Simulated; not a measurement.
Write a Python script for the program through its Python package that makes a single point from an input written key by key of H6OP2Si2, SMILES O[Si@H]1[P@@H][SiH2][P@@H]1. Settings: r2SCAN, def2-SVP basis, multiplicity 1.

```yaml
atoms:
  - { symbol: O, position_ang: [-1.6511, -0.8886, 1.2867] }
  - { symbol: Si, position_ang: [-1.2086, 0.1821, 0.1201] }
  - { symbol: P, position_ang: [0.4508, 1.4391, 0.7803] }
  - { symbol: Si, position_ang: [1.5904, -0.3654, 0.2182] }
  - { symbol: P, position_ang: [0.0834, -0.8157, -1.3379] }
  - { symbol: H, position_ang: [-2.3989, -1.4694, 1.0752] }
  - { symbol: H, position_ang: [-2.3641, 0.8833, -0.4710] }
  - { symbol: H, position_ang: [0.6341, 2.1454, -0.4285] }
  - { symbol: H, position_ang: [1.6234, -1.3915, 1.2848] }
  - { symbol: H, position_ang: [2.9039, -0.0301, -0.3766] }
  - { symbol: H, position_ang: [0.3366, 0.3107, -2.1513] }
```

Script `deck_h6op2si2.py`:
```python
"""H6OP2Si2 through the session interface."""

import dft as az
import numpy as np

deck = {
    "crystal": {
        "periodic": [False, False, False],
        "atoms": [
            {"symbol": "O", "position_ang": [-1.6511, -0.8886, 1.2867]},
            {"symbol": "Si", "position_ang": [-1.2086, 0.1821, 0.1201]},
            {"symbol": "P", "position_ang": [0.4508, 1.4391, 0.7803]},
            {"symbol": "Si", "position_ang": [1.5904, -0.3654, 0.2182]},
            {"symbol": "P", "position_ang": [0.0834, -0.8157, -1.3379]},
            {"symbol": "H", "position_ang": [-2.3989, -1.4694, 1.0752]},
            {"symbol": "H", "position_ang": [-2.3641, 0.8833, -0.471]},
            {"symbol": "H", "position_ang": [0.6341, 2.1454, -0.4285]},
            {"symbol": "H", "position_ang": [1.6234, -1.3915, 1.2848]},
            {"symbol": "H", "position_ang": [2.9039, -0.0301, -0.3766]},
            {"symbol": "H", "position_ang": [0.3366, 0.3107, -2.1513]},
        ],
    },
    "basis": {"gaussian": {"orbitals": "def2-SVP"}},
    "hamiltonian": {"xc": "r2scan"},
    "output": {"forces": True},
    "accuracy": "medium",
    "scf": {"lower_state_search": "standard"},
}
session = az.Session.from_dict(deck)
rep = session.plan(threads=1).execute().report

for key in ("converged", "free_energy_ev", "reference_energy_ev", "n_frozen", "n_occupied", "n_virtual"):
    print(f"{key:22s} {rep[key]}")
symbols = ["O", "Si", "P", "Si", "P", "H", "H", "H", "H", "H", "H"]

forces = np.array(rep["forces_ev_ang"])
print("largest force", round(float(np.linalg.norm(forces, axis=1).max()), 4), "eV/A, rms", round(float(np.sqrt((forces ** 2).mean())), 4))
charges = rep["charge_distribution"]
dipole = np.array(charges["dipole_moment_e_ang"]) * 4.803205
print("dipole (D): {:.3f} {:.3f} {:.3f}, length {:.3f}".format(*dipole, np.linalg.norm(dipole)))
print("atom  Mulliken   Lowdin")
for symbol, m, l in zip(symbols, charges["mulliken_charges_e"], charges["lowdin_charges_e"]):
    print(f"{symbol:4s} {m:9.3f} {l:8.3f}")
```

```console
$ python deck_h6op2si2.py
converged              True
free_energy_ev         -36462.4526247185
reference_energy_ev    -36462.4526247185
n_frozen               0
n_occupied             [36, 36]
n_virtual              [80, 80]
largest force 3.6369 eV/A, rms 0.9189
dipole (D): -0.962 -0.397 -0.592, length 1.197
atom  Mulliken   Lowdin
O       -0.402    0.054
Si       0.557   -0.002
P       -0.313    0.055
Si       0.285    0.106
P       -0.334    0.030
H        0.217    0.007
H       -0.063   -0.093
H        0.045   -0.015
H       -0.002   -0.052
H       -0.027   -0.069
H        0.037   -0.021
```

What to keep in mind:
- The settings weren't tested for convergence.
- The geometry is a force-field or estimated start, not a minimum of this method, and the basis set is short of its limit.
- The Löwdin charges here are taken after orthogonalising the functions within each atom; they differ from plain Löwdin charges, and their signs can be unphysical.
- Finished in 7.2 s on 1 thread of AMD EPYC 7B13 (Zen 3), on a shared host, peak memory 0.25 GiB.
